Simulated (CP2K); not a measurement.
# C2H6AlF (SMILES [CH3][Al]([CH3])[F]) at GFN1-xTB

Aim: the vertical ionisation energy of C2H6AlF at GFN1-xTB, from 2 runs. 

The results are computed with CP2K 2026.2.

6 further runs of the same task are left out: 1 that didn't finish, 5 set aside as unsound or not needed.

## (1) Starting point

C2H6AlF has 10 atoms, charge 0, and is taken as a singlet. SMILES: `[CH3][Al]([CH3])[F]`. Geometry: relaxed at PBE0-D4/def2-TZVP.

Bond lengths: C1–Al2 1.943 Å, Al2–C3 1.942 Å, Al2–F4 1.659 Å, C1–H5 1.092 Å, C1–H6 1.095 Å, C1–H7 1.095 Å, C3–H8 1.095 Å, C3–H9 1.093 Å, C3–H10 1.095 Å. Some angles: C1–Al2–C3 126.3°, C1–Al2–F4 117.4°, C3–Al2–F4 116.3°, Al2–C1–H5 112.4°, Al2–C1–H6 110.9°, Al2–C1–H7 111.1°, Al2–C3–H8 110.9°, Al2–C3–H9 112.6°, Al2–C3–H10 110.9°, H5–C1–H6 107.9°.

## (2) A single-point energy at GFN1-xTB

The input, molecule.xyz:

```xyz
10

C     -0.566700     1.412600    -0.858500
Al    -0.288600    -0.445300    -0.364300
C      0.794700    -1.093100     1.112200
F     -1.047300    -1.600600    -1.281300
H     -1.184400     1.517100    -1.752900
H     -1.054000     1.963400    -0.046800
H      0.387100     1.917300    -1.043800
H      0.189400    -1.676700     1.813200
H      1.269800    -0.283800     1.672000
H      1.583200    -1.762300     0.753400
```

The input, calc.inp:

```
&GLOBAL
 PROJECT calc
 RUN_TYPE ENERGY
 PRINT_LEVEL MEDIUM
&END GLOBAL
&FORCE_EVAL
 METHOD QS
 &DFT
  CHARGE 0
  MULTIPLICITY 1
  &QS
   METHOD XTB
   EPS_DEFAULT 1.0E-10
   &XTB
    GFN_TYPE 1
    CHECK_ATOMIC_CHARGES F
   &END XTB
  &END QS
  &POISSON
   PERIODIC NONE
   POISSON_SOLVER ANALYTIC
  &END POISSON
  &SCF
   SCF_GUESS ATOMIC
   EPS_SCF 1.0E-06
   MAX_SCF 50
   &OT ON
    MINIMIZER DIIS
    PRECONDITIONER FULL_ALL
   &END OT
   &OUTER_SCF
    EPS_SCF 1.0E-06
    MAX_SCF 10
   &END OUTER_SCF
  &END SCF
  &PRINT
   &MOMENTS
    PERIODIC F
    REFERENCE COM
    MAX_MOMENT 1
   &END MOMENTS
   &MO_CUBES
    NLUMO 1
    NHOMO -1
    WRITE_CUBE F
   &END MO_CUBES
   &HIRSHFELD OFF
   &END HIRSHFELD
  &END PRINT
 &END DFT
 &SUBSYS
  &CELL
   ABC [angstrom] 10.8 11.7 11.6
   PERIODIC NONE
  &END CELL
  &TOPOLOGY
   COORD_FILE_NAME molecule.xyz
   COORD_FILE_FORMAT XYZ
   &CENTER_COORDINATES
   &END CENTER_COORDINATES
  &END TOPOLOGY
 &END SUBSYS
&END FORCE_EVAL
```

The run is started by

```
$ OMP_NUM_THREADS=1 cp2k.psmp -i calc.inp > calc.out 2>&1
```

Standard output (excerpt; [...] marks lines left out):

```text
CP2K| version string:                                       CP2K version 2026.2
[...]
 GLOBAL| Method name                                                        CP2K
[...]
 GLOBAL| Run type                                                         ENERGY
[...]
                             - Atoms:                                         10
[...]
                             - Spherical basis functions:                     33
[...]
 Number of electrons:                                                         24
[...]
     1 OT DIIS     0.15E+00    0.0     0.05638837       -13.8870726821 -1.39E+01
[...]
    10 OT DIIS     0.15E+00    0.0     0.00000019       -13.9422199602 -1.22E-10
  *** SCF run converged in    10 steps ***
[...]
 TB_DIPOLE| Moment [Debye]          1.26574071       1.91943659       1.53446456
 TB_DIPOLE| Derivative [a.u.]       0.00000000       0.00000000       0.00000000
[...]
 ENERGY| Total FORCE_EVAL ( QS ) energy [hartree]            -13.942219960232091
[...]
```

Wall time 1.2 s (1 thread of Intel Xeon at 2.70GHz, shared host); peak memory 0.2 GiB.

## (3) The doublet cation at the same level

molecule.xyz is that of step 2.

The input, gas.inp:

```
&GLOBAL
   PROJECT_NAME gas
   RUN_TYPE ENERGY
   PRINT_LEVEL MEDIUM
&END

&FORCE_EVAL
   METHOD QUICKSTEP
   &DFT
      CHARGE 1
      MULTIPLICITY 2
      LSD T
      &QS
         METHOD XTB
         EPS_DEFAULT 1.0E-10
         &XTB
            GFN_TYPE 1
            CHECK_ATOMIC_CHARGES F
         &END
      &END
      &POISSON
         PERIODIC NONE
         POISSON_SOLVER ANALYTIC
      &END
      &SCF
         SCF_GUESS ATOMIC
         EPS_SCF 1.0E-06
         MAX_SCF 50
         &OT ON
            MINIMIZER DIIS
            PRECONDITIONER FULL_ALL
         &END
         &OUTER_SCF
            EPS_SCF 1.0E-06
            MAX_SCF 10
         &END
      &END
      &PRINT
         &MOMENTS
            PERIODIC F
            REFERENCE COM
            MAX_MOMENT 1
         &END
         &MO_CUBES
            NLUMO 1
            NHOMO -1
            WRITE_CUBE F
         &END
         &HIRSHFELD OFF
         &END
      &END
   &END
   &SUBSYS
      &CELL
         ABC [angstrom] 10.8 11.7 11.6
         PERIODIC NONE
      &END
      &TOPOLOGY
         COORD_FILE_NAME molecule.xyz
         COORD_FILE_FORMAT XYZ
         &CENTER_COORDINATES
         &END
      &END
   &END
&END
```

The run is started by

```
$ OMP_NUM_THREADS=1 cp2k.psmp -i gas.inp -o gas.out
```

Standard output (excerpt; [...] marks lines left out):

```text
CP2K| version string:                                       CP2K version 2026.2
[...]
 GLOBAL| Method name                                                        CP2K
[...]
 GLOBAL| Run type                                                         ENERGY
[...]
                             - Atoms:                                         10
[...]
                             - Spherical basis functions:                     33
[...]
 Number of electrons:                                                         12
[...]
     1 OT DIIS     0.15E+00    0.0     0.03734968       -13.3287130901 -1.33E+01
[...]
    12 OT DIIS     0.15E+00    0.0     0.00000046       -13.4102683939 -6.14E-10
  *** SCF run converged in    12 steps ***
[...]
 TB_DIPOLE| Moment [Debye]          2.54908106       3.84305078       3.09768275
 TB_DIPOLE| Derivative [a.u.]       0.00000000       0.00000000       0.00000000
[...]
 ENERGY| Total FORCE_EVAL ( QS ) energy [hartree]            -13.410268393895773
[...]
```

It took 1.5 s on 1 thread of Intel Xeon at 2.70GHz, shared host; peak memory 0.2 GiB.

## (4) What came out

Level: GFN1-xTB.

```
                                                  quantity         value
                             singlet C2H6AlF: total energy  -13.94222 Eh
singlet C2H6AlF: dipole moment (from atomic charges alone)        2.76 D
                              singlet C2H6AlF: HOMO energy     -11.32 eV
                        singlet C2H6AlF: dispersion energy  -6.08 kJ/mol
                              doublet cation: total energy  -13.41027 Eh
        doublet cation: HOMO energy (highest over α and β)     -17.64 eV
                         doublet cation: dispersion energy  -6.08 kJ/mol
        vertical ionisation energy (to the doublet cation)     14.475 eV
```

**Reading.** Removing an electron at fixed nuclei costs 14.48 eV (1397 kJ/mol). No empirical shift is applied, and without it xTB methods put this difference several eV too high. The dipole (singlet C2H6AlF) comes from point charges on the atoms alone, without atomic dipoles, so it is partial.
